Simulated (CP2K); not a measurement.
# GeSiH6O (SMILES [SiH3][O][GeH3]): PBE/TZV2P-MOLOPT-PBE-GTH (core potential)

Aim: the energy change on altering one bond length of GeSiH6O at PBE/TZV2P-MOLOPT-PBE-GTH (core potential), from 2 runs. 

The results are computed with CP2K 2026.2.

## (1) The structure to begin with

The species is GeSiH6O (9 atoms), meant as a singlet with charge 0. As SMILES, `[SiH3][O][GeH3]`. Geometry: relaxed at PBE0-D4/def2-TZVP.

Bond lengths: Si1–O2 1.633 Å, O2–Ge3 1.776 Å, Si1–H4 1.490 Å, Si1–H5 1.484 Å, Si1–H6 1.490 Å, Ge3–H7 1.532 Å, Ge3–H8 1.538 Å, Ge3–H9 1.538 Å. Some angles: Si1–O2–Ge3 134.7°, O2–Si1–H4 111.0°, O2–Si1–H5 108.2°, O2–Si1–H6 111.0°, O2–Ge3–H7 105.5°, O2–Ge3–H8 108.4°, O2–Ge3–H9 108.4°, H4–Si1–H5 109.4°, H4–Si1–H6 107.8°, H5–Si1–H6 109.4°.

## (2) A single-point energy at PBE/TZV2P-MOLOPT-PBE-GTH (core potential)

molecule.xyz

```xyz
9

Si    -0.686600     1.033100    -0.921400
O      0.592700     0.201900    -0.339400
Ge     0.809800    -1.049500     0.901700
H     -1.697500     0.113200    -1.514500
H     -0.195800     1.964800    -1.966700
H     -1.355600     1.810800     0.159300
H      2.310800    -1.355600     0.917000
H     -0.018800    -2.280500     0.498400
H      0.329300    -0.484400     2.248700
```

mol.inp

```
&GLOBAL
 PROJECT_NAME mol
 RUN_TYPE ENERGY
 PRINT_LEVEL MEDIUM
&END GLOBAL
&FORCE_EVAL
 METHOD QS
 &DFT
  BASIS_SET_FILE_NAME BASIS_MOLOPT_UZH
  POTENTIAL_FILE_NAME POTENTIAL_UZH
  CHARGE 0
  MULTIPLICITY 1
  &QS
   METHOD GPW
   EPS_DEFAULT 1.0E-10
  &END QS
  &MGRID
   CUTOFF 400
   REL_CUTOFF 50
   NGRIDS 4
  &END MGRID
  &POISSON
   PERIODIC NONE
   POISSON_SOLVER MULTIPOLE
  &END POISSON
  &SCF
   SCF_GUESS ATOMIC
   EPS_SCF 1.0E-06
   MAX_SCF 50
   &OT ON
    MINIMIZER CG
    PRECONDITIONER FULL_ALL
   &END OT
   &OUTER_SCF
    EPS_SCF 1.0E-06
    MAX_SCF 10
   &END OUTER_SCF
  &END SCF
  &XC
   &XC_FUNCTIONAL PBE
   &END XC_FUNCTIONAL
  &END XC
  &PRINT
   &MOMENTS
    PERIODIC F
    REFERENCE COM
    MAX_MOMENT 1
   &END MOMENTS
   &MO_CUBES
    NLUMO 3
    NHOMO -1
    WRITE_CUBE F
   &END MO_CUBES
   &HIRSHFELD OFF
   &END HIRSHFELD
  &END PRINT
 &END DFT
 &SUBSYS
  &CELL
   ABC [angstrom] 11 11.2 11.2
   PERIODIC NONE
  &END CELL
  &TOPOLOGY
   COORD_FILE_NAME molecule.xyz
   COORD_FILE_FORMAT XYZ
   &CENTER_COORDINATES
   &END CENTER_COORDINATES
  &END TOPOLOGY
  &KIND Si
   BASIS_SET TZV2P-MOLOPT-PBE-GTH-q4
   POTENTIAL GTH-PBE-q4
  &END KIND
  &KIND O
   BASIS_SET TZV2P-MOLOPT-PBE-GTH-q6
   POTENTIAL GTH-PBE-q6
  &END KIND
  &KIND Ge
   BASIS_SET TZV2P-MOLOPT-PBE-GTH-q4
   POTENTIAL GTH-PBE-q4
  &END KIND
  &KIND H
   BASIS_SET TZV2P-MOLOPT-PBE-GTH-q1
   POTENTIAL GTH-PBE-q1
  &END KIND
 &END SUBSYS
&END FORCE_EVAL
```

Command:

```
$ OMP_NUM_THREADS=1 cp2k.psmp -i mol.inp > mol.out 2>&1
```

Output:

```text
CP2K| version string:                                       CP2K version 2026.2
[...]
 GLOBAL| Method name                                                        CP2K
[...]
 GLOBAL| Run type                                                         ENERGY
[...]
 DFT| Spin restricted Kohn-Sham (RKS) calculation                            RKS
 DFT| Multiplicity                                                             1
[...]
 DFT| Charge                                                                   0
[...]
 FUNCTIONAL| PBE:
 QS| Method:                                                                 GPW
[...]
 QS| Density cutoff [a.u.]:                                                200.0
[...]
 QS| Relative density cutoff [a.u.]:                                        25.0
[...]
                             - Atoms:                                          9
[...]
                             - Spherical basis functions:                    171
[...]
 Number of electrons:                                                         20
[...]
     1 OT CG       0.15E+00    1.5     0.10022503       -25.6366166676 -2.56E+01
[...]
    21 OT CG       0.13E+00    1.6     0.00000083       -27.4209884542 -3.65E-10
  *** SCF run converged in    21 steps ***
[...]
  Overlap energy of the core charge distribution:               0.00000212540843
  Self energy of the core charge distribution:                -68.58939282592395
  Core Hamiltonian energy:                                     19.03471459982838
  Hartree energy:                                              30.14126821515370
  Exchange-correlation energy:                                 -8.00758056864933
  Total energy:                                               -27.42098845418278
[...]
                     Mulliken Population Analysis
 #  Atom  Element  Kind  Atomic population                           Net charge
       1     Si       1          3.473064                              0.526936
       2     O        2          6.713615                             -0.713615
       3     Ge       3          3.159036                              0.840964
       4     H        4          1.099734                             -0.099734
       5     H        4          1.089309                             -0.089309
       6     H        4          1.099736                             -0.099736
       7     H        4          1.112514                             -0.112514
       8     H        4          1.126463                             -0.126463
       9     H        4          1.126529                             -0.126529
 # Total charge                             20.000000                  0.000000
[...]
  Dipole moment [Debye]
    X=  0.9647207E-01 Y= -0.9208566E+00 Z=  0.9287762E+00  Total=      1.3114530
[...]
 WARNING : did not converge in ot_eigensolver
 number of iterations          299  exceeded maximum
 current gradient / target gradient   6.2064410953260722E-004  /    1.0000000000000001E-005
[...]
 HOMO - LUMO gap [eV] :    5.798692
 ENERGY| Total FORCE_EVAL ( QS ) energy [hartree]            -27.420988454182776
[...]
```

Wall time 55 s (1 thread of Arm Neoverse V2, shared host); peak memory 0.98 GiB.

## (3) The distorted shape

run.inp

```
&FORCE_EVAL
  METHOD QUICKSTEP
  &DFT
    BASIS_SET_FILE_NAME BASIS_MOLOPT_UZH
    POTENTIAL_FILE_NAME POTENTIAL_UZH
    &QS
      METHOD GPW
      EPS_DEFAULT 1.0E-10
    &END QS
    &MGRID
      CUTOFF 400
      REL_CUTOFF 50
      NGRIDS 4
    &END MGRID
    &POISSON
      PERIODIC NONE
      POISSON_SOLVER MULTIPOLE
    &END POISSON
    &SCF
      SCF_GUESS ATOMIC
      EPS_SCF 1.0E-06
      MAX_SCF 150
      ADDED_MOS 5
      &DIAGONALIZATION
        ALGORITHM STANDARD
      &END DIAGONALIZATION
      &MIXING
        METHOD PULAY_MIXING
        ALPHA 0.3
        NBUFFER 4
      &END MIXING
    &END SCF
    &XC
      &XC_FUNCTIONAL PBE
      &END XC_FUNCTIONAL
    &END XC
    &PRINT
      &MOMENTS
        PERIODIC F
        REFERENCE COM
        MAX_MOMENT 1
      &END MOMENTS
      &MO ON
        ENERGIES T
        OCCUPATION_NUMBERS T
        NDIGITS 6
        &EACH
          QS_SCF 0
        &END EACH
        ADD_LAST NUMERIC
      &END MO
      &HIRSHFELD OFF
      &END HIRSHFELD
    &END PRINT
  &END DFT
  &SUBSYS
    &CELL
      ABC 11.2 11.4 11.3
      PERIODIC NONE
    &END CELL
    &COORD
      Si     4.510798     6.953294     4.543948
      O      5.982002     5.997406     5.213252
      Ge     6.199102     4.746006     6.454353
      H      3.499897     6.033394     3.950848
      H      5.001598     7.884994     3.498648
      H      3.841797     7.730994     5.624648
      H      7.700102     4.439906     6.469653
      H      5.370502     3.515006     6.051053
      H      5.718602     5.311106     7.801352
    &END COORD
    &KIND Si
      BASIS_SET TZV2P-MOLOPT-PBE-GTH-q4
      POTENTIAL GTH-PBE-q4
    &END KIND
    &KIND O
      BASIS_SET TZV2P-MOLOPT-PBE-GTH-q6
      POTENTIAL GTH-PBE-q6
    &END KIND
    &KIND Ge
      BASIS_SET TZV2P-MOLOPT-PBE-GTH-q4
      POTENTIAL GTH-PBE-q4
    &END KIND
    &KIND H
      BASIS_SET TZV2P-MOLOPT-PBE-GTH-q1
      POTENTIAL GTH-PBE-q1
    &END KIND
  &END SUBSYS
&END FORCE_EVAL

&GLOBAL
  PROJECT_NAME run
  RUN_TYPE ENERGY
  PRINT_LEVEL MEDIUM
&END GLOBAL
```

Command:

```
$ OMP_NUM_THREADS=1 cp2k.psmp -i run.inp > run.out 2>&1
```

Output, shortened:

```text
CP2K| version string:                                       CP2K version 2026.2
[...]
 GLOBAL| Method name                                                        CP2K
[...]
 GLOBAL| Run type                                                         ENERGY
[...]
 DFT| Spin restricted Kohn-Sham (RKS) calculation                            RKS
 DFT| Multiplicity                                                             1
[...]
 DFT| Charge                                                                   0
[...]
 FUNCTIONAL| PBE:
 QS| Method:                                                                 GPW
[...]
 QS| Density cutoff [a.u.]:                                                200.0
[...]
 QS| Relative density cutoff [a.u.]:                                        25.0
[...]
                             - Atoms:                                          9
[...]
                             - Spherical basis functions:                    171
[...]
 Number of electrons:                                                         20
[...]
     1 NoMix/Diag. 0.30E+00    1.6     1.17803297       -26.8332692708 -2.68E+01
[...]
    18 Pulay/Diag. 0.30E+00    1.7     0.00000096       -27.4001915619 -1.42E-06
  *** SCF run converged in    18 steps ***
[...]
  Overlap energy of the core charge distribution:               0.00000211861115
  Self energy of the core charge distribution:                -68.58939282592395
  Core Hamiltonian energy:                                     18.75371412889275
  Hartree energy:                                              30.36076216985847
  Exchange-correlation energy:                                 -7.92527715336402
  Total energy:                                               -27.40019156192560
[...]
                     Mulliken Population Analysis
 #  Atom  Element  Kind  Atomic population                           Net charge
       1     Si       1          3.390398                              0.609602
       2     O        2          6.821647                             -0.821647
       3     Ge       3          3.191518                              0.808482
       4     H        4          1.082421                             -0.082421
[...]
  Dipole moment [Debye]
    X= -0.7798890E+00 Y= -0.1347242E+00 Z=  0.3076429E+00  Total=      0.8491299
 ENERGY| Total FORCE_EVAL ( QS ) energy [hartree]            -27.400191561925595
[...]
```

Wall time 33 s (1 thread of Arm Neoverse V2, shared host); peak memory 1.4 GiB.

## (4) Outcome

Level: PBE/TZV2P-MOLOPT-PBE-GTH (core potential).

```
                                                          quantity         value
                                         first shape: total energy  -27.42099 Eh
                                        first shape: dipole moment        1.31 D
                                          first shape: HOMO energy      -6.99 eV
                                          first shape: LUMO energy      -1.19 eV
                                        first shape: HOMO–LUMO gap       5.80 eV
                                     distorted shape: total energy  -27.40019 Eh
                                    distorted shape: dipole moment        0.85 D
                                      distorted shape: HOMO energy      -6.61 eV
                                      distorted shape: LUMO energy      -1.59 eV
                                    distorted shape: HOMO–LUMO gap       5.02 eV
energy change with the Si1–O2 bond stretched from 1.633 to 1.878 Å      0.566 eV
```

With the Si1–O2 bond stretched from 1.633 to 1.878 Å the energy rises by 0.57 eV (54.6 kJ/mol). The first shape isn't relaxed at this level, so the change isn't measured from a minimum.
